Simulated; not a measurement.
# TiCl2: a scan of the volume, part 3 of 4

The task, for TiCl2: follow energy and moments against volume.

DFT PBE+U, scalar-relativistic, plane waves, PAW. The steps go on from the part before.

### Step 4. V/V0 = 0.92, start: ferromagnetic

Contents of input.yaml:

```yaml
crystal:
  lattice:
    - [5.9188883777, 0.0, 0.0]
    - [0.0, 5.9188883777, 0.0]
    - [0.0, 0.0, 3.9076379482]
  atoms:
    - { symbol: Ti, position: [0.0, 0.0, 0.0], spin: 1.0 }
    - { symbol: Ti, position: [0.5, 0.5, 0.5], spin: 1.0 }
    - { symbol: Cl, position: [0.3041285668, 0.3041285668, 0.0] }
    - { symbol: Cl, position: [0.6958714332, 0.6958714332, 0.0] }
    - { symbol: Cl, position: [0.8041285668, 0.1958714332, 0.5] }
    - { symbol: Cl, position: [0.1958714332, 0.8041285668, 0.5] }
basis:
  ecutwfc: 420
kpoints:
  mp_grid: { grid: [4, 4, 6] }
hamiltonian:
  xc: pbe
  hubbard: { sites: [{ species: Ti, l: d, u_eff: 4.0 }] }
scf:
  occupations: { method: gaussian, width: 0.02 }
output:
  forces: true
  stress: true
  eigenvalues: true
  populations: true
magnetization:
  spin_polarized: true
```

Launch:

```console
dft run input.yaml --threads 1 --pin off --max-ram 2560MiB --backend cpu --events-out ev --progress --plain --runs-dir out
```

The program printed:

```text
Warning: RAYON_NUM_THREADS=1 ignored (pool sized by the plan → 1); use --threads N
Ti: projections on atomic orbitals take those of the free atom [Ne] 3s2 3p6 3d2 4s2, of charge +0.00 (hamiltonian.pseudopotentials.projection_atoms); the dataset's partial waves leave at most 4.1e-7 of an orbital's norm unspanned inside its sphere
Cl: projections on atomic orbitals take those of the free atom [Ne] 3s2 3p5, of charge +0.00 (hamiltonian.pseudopotentials.projection_atoms); the dataset's partial waves leave at most 2.1e-7 of an orbital's norm unspanned inside its sphere
Engine: dft, x86_64-unknown-linux-gnu
Pseudopotentials: kind: paw
Pseudopotential: Ti, paw, valence charge 12, recommended cutoff 420 eV (normal), Ti.paw
Pseudopotential: Cl, paw, valence charge 7, recommended cutoff 420 eV (normal), Cl.paw
Functional definition: PBE
  parameter kappa = 0.804
  parameter beta = 0.06672455060314922
  exchange = pbe_x(kappa = kappa, mu = beta*pi^2/3)
  correlation = pbe_c(beta = beta)
Crystal: 6 atoms, lattice volume = 136.897 Å³
Basis set: ecut = 420 eV, 2657 PW (Γ), exchange–correlation on 80×80×54 points (8 copies of the dense FFT grid, shifted against one another)
Bands: 33, of which v1, the nominal top of the filled ones, is band 26 counted from 1 (25 counted from 0)
Symmetry: 16 space group operations
Space group: P42/mnm (ITA 136), of the structure as read, at distance tolerance 5.2e-5 Å
Magnetic group: BNS 136.495 (UNI 1155), of the structure as read, at distance tolerance 5.2e-5 Å
k-points: 24 of 96
Non-local potential: Ti, projectors of the file, l = 0: 3, l = 1: 2, l = 2: 3, l = 3: 1
Non-local potential: Cl, projectors of the file, l = 0: 2, l = 1: 2, l = 2: 2
PAW form: soft (Blöchl's): semilocal exchange-correlation on the pseudo side does not see the compensation charge
PAW one-centre angular grid: Ti, 590 points (default); XC on 64 Gauss nodes
PAW one-centre angular grid: Cl, 110 points (default); XC on 64 Gauss nodes
Initial density: superposition of atomic densities (chi_scale 0.1, normalization cell, long waves kept (reshape's long-wave potential 0.00 eV rms))
Starting moments: Σ|m| = 2 μB on 2 of 6 sites
Initial wavefunctions: pseudopotential atomic-orbital guess
Functional: x = pbe(κ = 0.804, μ = 0.2195149727645171), c = pbe(β = 0.06672455060314922)
SCF iter   1: F=—  HF=-9322.313859 eV  |F-HF|=—  |Δ(HF+E_count)|=         —  Δρ=8.88e-2 (↑8.88e-2 ↓2.27e-2)  dr2=2.33e1  dr2_m=1.89e0  M=4.000 μB ∫|m|=4.821 μB  β_m=1.00  ethr=3.10e-3  ⟨swp⟩=6.9  Hψ=6790  notcnv=0
preconditioner: auto → Resta (q_TF=auto, 2.322 Å⁻¹)  ε∞=9.3  [insulator: Δε(μ)=0.023 eV  Ē_g=6.591 eV  σ=0.020 eV  W_gap=0.58  n_scr=30 (ndim 8)  ℏωp=19.0 eV  f_vac=0.006  D(μ)=4.06/eV (n_scr^D=30)  ε∞_Penn≈9.3]
spin=Collinear: Resta preconditioning applied to the charge; magnetization (m = ρ↑ − ρ↓) channel mixes plain (no charge-response kernel on spin).
SCF iter   2: F=—  HF=-9320.016877 eV  |F-HF|=—  |Δ(HF+E_count)|=    2.30e0  Δρ=2.49e-2 (↑2.49e-2 ↓1.96e-2)  dr2=3.20e0  dr2_m=1.00e-1  M=4.000 μB ∫|m|=4.583 μB  β_m=1.00  ethr=3.10e-3  ⟨swp⟩=3.2  Hψ=3755  notcnv=0  defer=76
SCF iter   3: F=—  HF=-9320.638452 eV  |F-HF|=—  |Δ(HF+E_count)|=   6.22e-1  Δρ=1.83e-2 (↑1.83e-2 ↓9.15e-3)  dr2=7.24e-1  dr2_m=6.08e-2  M=4.000 μB ∫|m|=4.354 μB  β_m=0.30  ethr=3.10e-3  ⟨swp⟩=3.3  Hψ=2680  notcnv=0  defer=75
SCF iter   4: F=—  HF=-9321.490651 eV  |F-HF|=—  |Δ(HF+E_count)|=   8.52e-1  Δρ=1.43e-2 (↑1.43e-2 ↓9.33e-3)  dr2=4.62e-1  dr2_m=6.61e-2  M=4.000 μB ∫|m|=4.214 μB  β_m=0.30  ethr=1.39e-3  ⟨swp⟩=4.2  Hψ=3548  notcnv=0  defer=71
SCF iter   5: F=—  HF=-9321.873665 eV  |F-HF|=—  |Δ(HF+E_count)|=   3.83e-1  Δρ=7.05e-3 (↑7.05e-3 ↓4.12e-3)  dr2=4.95e-2  dr2_m=2.98e-2  M=4.000 μB ∫|m|=4.220 μB  β_m=1.00  ethr=8.88e-4  ⟨swp⟩=3.1  Hψ=2660  notcnv=0  defer=75
SCF iter   6: F=—  HF=-9322.190120 eV  |F-HF|=—  |Δ(HF+E_count)|=   3.16e-1  Δρ=2.97e-3 (↑2.97e-3 ↓1.80e-3)  dr2=2.24e-2  dr2_m=1.56e-3  M=4.000 μB ∫|m|=4.206 μB  β_m=1.00  ethr=9.51e-5  ⟨swp⟩=3.5  Hψ=3613  notcnv=0  defer=80
SCF iter   7: F=—  HF=-9322.337429 eV  |F-HF|=—  |Δ(HF+E_count)|=   1.47e-1  Δρ=9.21e-4 (↑9.21e-4 ↓8.97e-4)  dr2=3.56e-3  dr2_m=1.92e-4  M=4.000 μB ∫|m|=4.182 μB  β_m=0.30  ethr=4.30e-5  ⟨swp⟩=3.2  Hψ=3270  notcnv=0  defer=83
SCF iter   8: F=—  HF=-9322.420675 eV  |F-HF|=—  |Δ(HF+E_count)|=   8.32e-2  Δρ=6.16e-4 (↑6.16e-4 ↓6.15e-4)  dr2=3.92e-4  dr2_m=3.15e-4  M=4.000 μB ∫|m|=4.171 μB  β_m=0.30  ethr=6.85e-6  ⟨swp⟩=3.0  Hψ=3207  notcnv=0  defer=83
Mixer restart at iter 8: flushing history
spin-set hold released at iteration 8 (site moments contracting): the magnetisation degrees of freedom join the quasi-Newton model from the next iteration; the mixer history was flushed
SCF iter   9: F=—  HF=-9322.464640 eV  |F-HF|=—  |Δ(HF+E_count)|=   4.40e-2  Δρ=7.76e-4 (↑7.76e-4 ↓4.44e-4)  dr2=3.52e-4  dr2_m=3.86e-4  M=4.000 μB ∫|m|=4.164 μB  β_m=0.65  ethr=7.54e-7  ⟨swp⟩=2.4  Hψ=3076  notcnv=0  defer=82
SCF iter  10: F=—  HF=-9322.520123 eV  |F-HF|=—  |Δ(HF+E_count)|=   5.55e-2  Δρ=1.15e-3 (↑1.15e-3 ↓9.69e-5)  dr2=7.81e-4  dr2_m=4.32e-4  M=4.000 μB ∫|m|=4.143 μB  β_m=0.82  ethr=6.77e-7  ⟨swp⟩=3.4  Hψ=3578  notcnv=0  defer=83
SCF iter  11: F=—  HF=-9322.524849 eV  |F-HF|=—  |Δ(HF+E_count)|=   4.73e-3  Δρ=5.97e-4 (↑5.97e-4 ↓1.27e-4)  dr2=3.17e-4  dr2_m=1.07e-4  M=4.000 μB ∫|m|=4.137 μB  β_m=0.91  ethr=6.77e-7  ⟨swp⟩=2.8  Hψ=3312  notcnv=0  defer=83
SCF iter  12: F=—  HF=-9322.526068 eV  |F-HF|=—  |Δ(HF+E_count)|=   1.22e-3  Δρ=1.53e-4 (↑1.53e-4 ↓7.33e-5)  dr2=2.98e-5  dr2_m=7.08e-6  M=4.000 μB ∫|m|=4.134 μB  β_m=0.92  ethr=6.09e-7  ⟨swp⟩=2.8  Hψ=3214  notcnv=0  defer=85
SCF iter  13: F=—  HF=-9322.526120 eV  |F-HF|=—  |Δ(HF+E_count)|=   5.23e-5  Δρ=3.46e-5 (↑3.46e-5 ↓1.79e-5)  dr2=1.95e-6  dr2_m=5.39e-7  M=4.000 μB ∫|m|=4.135 μB  β_m=0.96  ethr=5.73e-8  ⟨swp⟩=2.4  Hψ=2808  notcnv=0  defer=85
iter 14 met the thresholds in force, and the SCF goes on: an eigenvalue changes by 0.15 meV, over its tolerance of 0.06 meV (output.eigenvalues, Limitations)
SCF iter  14: F=-9322.526122 eV  HF=-9322.526122 eV  |F-HF|=1.09e-7  |Δ(HF+E_count)|=   2.50e-6  Δρ=4.32e-6 (↑4.32e-6 ↓3.45e-6)  dr2=6.89e-8  dr2_m=4.61e-9  M=4.000 μB ∫|m|=4.135 μB  β_m=0.97  ethr=1.92e-10  ⟨swp⟩=10.1  Hψ=8714  notcnv=0
SCF iter  15: F=-9322.526123 eV  HF=-9322.526122 eV  |F-HF|=1.93e-8  |Δ(HF+E_count)|=   1.04e-7  Δρ=1.46e-6 (↑1.46e-6 ↓1.25e-6)  dr2=1.47e-8  dr2_m=2.67e-10  M=4.000 μB ∫|m|=4.135 μB  ethr=1.33e-10  ⟨swp⟩=1.8  Hψ=4772  notcnv=0
SCF 1 converged in 15 iterations: F = -9322.526123 eV  dr2 = 1.47e-8
Symmetry: 8 space group operations
Initial density: read from a saved state, or passed on in memory by an earlier SCF of this step, an earlier step, the calling program or the single point that the run made first
Starting moments: Σ|m| = 2 μB on 2 of 6 sites; this step starts from the density that it was given
Initial wavefunctions: those read from a saved state, or passed on in memory by an earlier step or the calling program
iter 1 solved again at ethr=2.82e-11 eV; its pass at ethr=1.92e-6 eV (dr2=1.47e-8 eV) is discarded
SCF iter   1: F=—  HF=-9322.526122 eV  |F-HF|=—  |Δ(HF+E_count)|=         —  Δρ=1.46e-6 (↑1.46e-6 ↓1.25e-6)  dr2=1.47e-8  dr2_m=2.71e-10  M=4.000 μB ∫|m|=4.135 μB  ethr=2.82e-11  ⟨swp⟩=1.0  Hψ=8206  notcnv=0
preconditioner: auto → Resta (q_TF=auto, 2.322 Å⁻¹)  ε∞=4.4  [insulator: Δε(μ)=3.231 eV  Ē_g=10.322 eV  σ=0.020 eV  W_gap=1.00  n_scr=30 (ndim 8)  ℏωp=19.0 eV  f_vac=0.053  D(μ)=0.00/eV (n_scr^D=0)  ε∞_Penn≈4.4]
spin=Collinear: Resta preconditioning applied to the charge; magnetization (m = ρ↑ − ρ↓) channel mixes plain (no charge-response kernel on spin).
SCF iter   2: F=—  HF=-9322.526120 eV  |F-HF|=—  |Δ(HF+E_count)|=   2.01e-6  Δρ=1.91e-5 (↑1.91e-5 ↓7.85e-6)  dr2=5.50e-7  dr2_m=6.97e-8  M=4.000 μB ∫|m|=4.135 μB  ethr=1.92e-6  ⟨swp⟩=1.0  Hψ=5558  notcnv=0
SCF iter   3: F=-9322.526122 eV  HF=-9322.526122 eV  |F-HF|=1.87e-8  |Δ(HF+E_count)|=   1.93e-6  Δρ=2.89e-6 (↑2.89e-6 ↓1.57e-6)  dr2=3.28e-8  dr2_m=2.97e-9  M=4.000 μB ∫|m|=4.135 μB  ethr=1.92e-10  ⟨swp⟩=1.5  Hψ=3872  notcnv=0
an SCF along what the orbitals of the run's state read of its open shells (or to have them read: on a GPU, or by another smearing), with 8 of the crystal's symmetry operations given up, reached no lower state that the run goes on to. This is no proof of a minimum
k-points: 36 of 96
iter 1 solved again at ethr=2.82e-11 eV; its pass at ethr=1.92e-6 eV (dr2=1.47e-8 eV) is discarded
SCF iter   1: F=—  HF=-9322.526122 eV  |F-HF|=—  |Δ(HF+E_count)|=         —  Δρ=1.46e-6 (↑1.46e-6 ↓1.25e-6)  dr2=1.47e-8  dr2_m=2.71e-10  M=4.000 μB ∫|m|=4.135 μB  ethr=2.82e-11  ⟨swp⟩=1.0  Hψ=12316  notcnv=0
spin=Collinear: Resta preconditioning applied to the charge; magnetization (m = ρ↑ − ρ↓) channel mixes plain (no charge-response kernel on spin).
SCF iter   2: F=—  HF=-9322.526121 eV  |F-HF|=—  |Δ(HF+E_count)|=   1.37e-6  Δρ=1.52e-5 (↑1.52e-5 ↓8.34e-6)  dr2=8.08e-7  dr2_m=3.91e-8  M=4.000 μB ∫|m|=4.135 μB  ethr=1.92e-6  ⟨swp⟩=1.0  Hψ=8355  notcnv=0
SCF iter   3: F=-9322.526122 eV  HF=-9322.526122 eV  |F-HF|=1.20e-10  |Δ(HF+E_count)|=   1.29e-6  Δρ=2.86e-6 (↑2.86e-6 ↓9.12e-7)  dr2=9.88e-9  dr2_m=2.42e-9  M=4.000 μB ∫|m|=4.135 μB  ethr=1.92e-10  ⟨swp⟩=1.8  Hψ=5393  notcnv=0
an SCF along what the orbitals of the run's state read of its open shells (or to have them read: on a GPU, or by another smearing), with 8 of the crystal's symmetry operations given up (36 k-points in place of 24), reached no lower state that the run goes on to. This is no proof of a minimum
SCF converged after 15 iterations
an eigenvalue changed by more than its tolerance at an iteration that met the thresholds in force, so the SCF went on 1 time: the last check found none over its tolerance
Magnetization: 4.0000 μB (28.0000 up, 24.0000 down)
Absolute magnetization: 4.1278 μB (∫|ρ↑−ρ↓|, with the PAW one-centre terms)
Spin contamination: 0.0092 ħ² per cell (⟨S²⟩ above its minimum at these occupations)
Per-site moments (μB) at R_I (Å): [(1.5782349014389154, 1.0501136794213881), (1.5782349014389154, 1.0501136794213881), (-0.0006721684398163962, 1.0501136794213881), (-0.0006721684398164064, 1.0501136794213881), (-0.0006721684398164687, 1.0501136794213881), (-0.0006721684398165651, 1.0501136794213881)]
Free energy (F): -9322.526123 eV
Harris-Foulkes:  -9322.526122 eV  (|F-HF|=1.93e-8)
Internal energy: -9322.526123 eV  (E = F + TS)
E sigma→0 (E₀):  -9322.526123 eV
Fermi energy:    7.165171 eV
--- Per-component energies (eV) ---
  E_band       = -528.717419
  E_kinetic    = 1191.826443
  E_local      = -3451.861901  (includes V_loc(G=0)·N_el)
  E_nonlocal   = 140.648701
  E_hartree    = 1331.614499
  E_xc         = -623.096281
  E_vxc        = -731.348091  (∫ρ·V_xc dr)
  E_hubbard    = 2.316570  (on-site DFT+U / exact-exchange correction)
  E_vhub       = -5.686265  (the Hubbard potential's part of the band-sum identity)
  E_paw        = -4737.577694  (= ΣΔE_a)
  E_vpaw       = -335.528252  (= ΣTr[D̂ρ^β])
  E_aug_tail   = 0.000600  (compensation charges beyond the density's cutoff)
  E_ewald      = -3176.397058
  E_smearing   = -0.000000  (= −TS)
  E_closure    = 0.000000  (closes the sum)
  Σ components = -9322.526123   (vs F -9322.526123, Δ=0.00e0)
--- Forces (eV/Å), atoms counted from 1 ---
  atom   1  Ti     0.00000000    -0.00000000     0.00000000
  atom   2  Ti     0.00000000     0.00000000     0.00000000
  atom   3  Cl    -0.08499681    -0.08499681     0.00000000
  atom   4  Cl     0.08499681     0.08499681     0.00000000
  atom   5  Cl    -0.08499681     0.08499681     0.00000000
  atom   6  Cl     0.08499681    -0.08499681     0.00000000
  max |Σ_I F_I| component: 2.78e-17 eV/Å
--- Stress (GPa, compression-positive) ---
        3.780033       0.000000       0.000000
        0.000000       3.780033       0.000000
        0.000000       0.000000       4.749803
  P = ⅓ Tr σ = 4.1033 GPa (41.033 kbar)
--- Band table (eV; the first three rows and the last of 48) ---
  k-point 0 ↑: bands = ["-51.0351", "-51.0346", "-27.4382", "-27.4382", "-27.4054", "-27.4054", "-27.1906", "-27.1888", "-10.1948", "-9.3762", "-9.3762", "-9.3333", "-0.5841", "1.2114", "1.3427", "1.7086", "1.7086", "1.8697", "1.9683", "1.9683", "3.0499", "3.4609", "3.4609", "3.7657", "4.3813", "4.5799", "4.8381", "4.8381", "8.8249", "9.0000", "9.3225", "9.6662", "10.2082"]
  k-point 1 ↑: bands = ["-51.0348", "-51.0345", "-27.4377", "-27.4377", "-27.4043", "-27.4043", "-27.1969", "-27.1954", "-10.0978", "-9.3585", "-9.3585", "-9.3387", "-0.3838", "1.2479", "1.4544", "1.4931", "1.5035", "1.5035", "2.0765", "2.0765", "2.4118", "3.1597", "3.1597", "3.6107", "4.6056", "4.9183", "5.0775", "5.0775", "8.7806", "9.0577", "9.5763", "9.9261", "9.9385"]
  k-point 2 ↑: bands = ["-51.0343", "-51.0342", "-27.4366", "-27.4366", "-27.4021", "-27.4021", "-27.2094", "-27.2087", "-9.8530", "-9.3982", "-9.3248", "-9.3248", "0.1335", "0.9235", "1.1759", "1.2600", "1.2600", "1.4568", "1.9183", "2.1462", "2.1462", "2.6975", "2.6975", "3.1608", "4.8947", "5.2660", "5.4143", "5.4143", "8.7912", "9.1662", "9.3227", "9.6898", "9.9516"]
  k-point 23 ↓: bands = ["-49.4519", "-49.4519", "-26.0808", "-26.0808", "-25.9004", "-25.9004", "-25.3369", "-25.3369", "-9.5142", "-9.5142", "-9.3373", "-9.3373", "0.2857", "0.2857", "1.0095", "1.0095", "2.0520", "2.0520", "2.2648", "2.2648", "3.0613", "3.0613", "3.2720", "3.2720", "9.6812", "9.6812", "10.4716", "10.4716", "10.4768", "10.4768", "10.8619", "10.8619", "11.0475"]
Occupation matrices written to <dir>
--- Löwdin populations: 6 sites ---
  site symbol       q [e]    m [muB]
     0     Ti     11.0156     1.9981
     1     Ti     11.0156     1.9981
     2     Cl      7.4454    -0.0143
     3     Cl      7.4454    -0.0143
     4     Cl      7.4454    -0.0143
     5     Cl      7.4454    -0.0143
  spilling = 0.003599 (of n_electrons = 52.000000)
```

It took 3.1 min on 1 thread of Intel Xeon at 2.50GHz (Skylake/Cascade Lake), shared host; peak memory 0.99 GiB.

Result: -1553.7544 eV/atom at zero smearing, pressure 4.10 GPa, largest force 0.120 eV/Å and a gap of 3.23 eV on the mesh. Site moments in spheres: Ti +1.58 (×2) μB; cell moment 4.00 μB.

(Continued in part 4 of 4.)
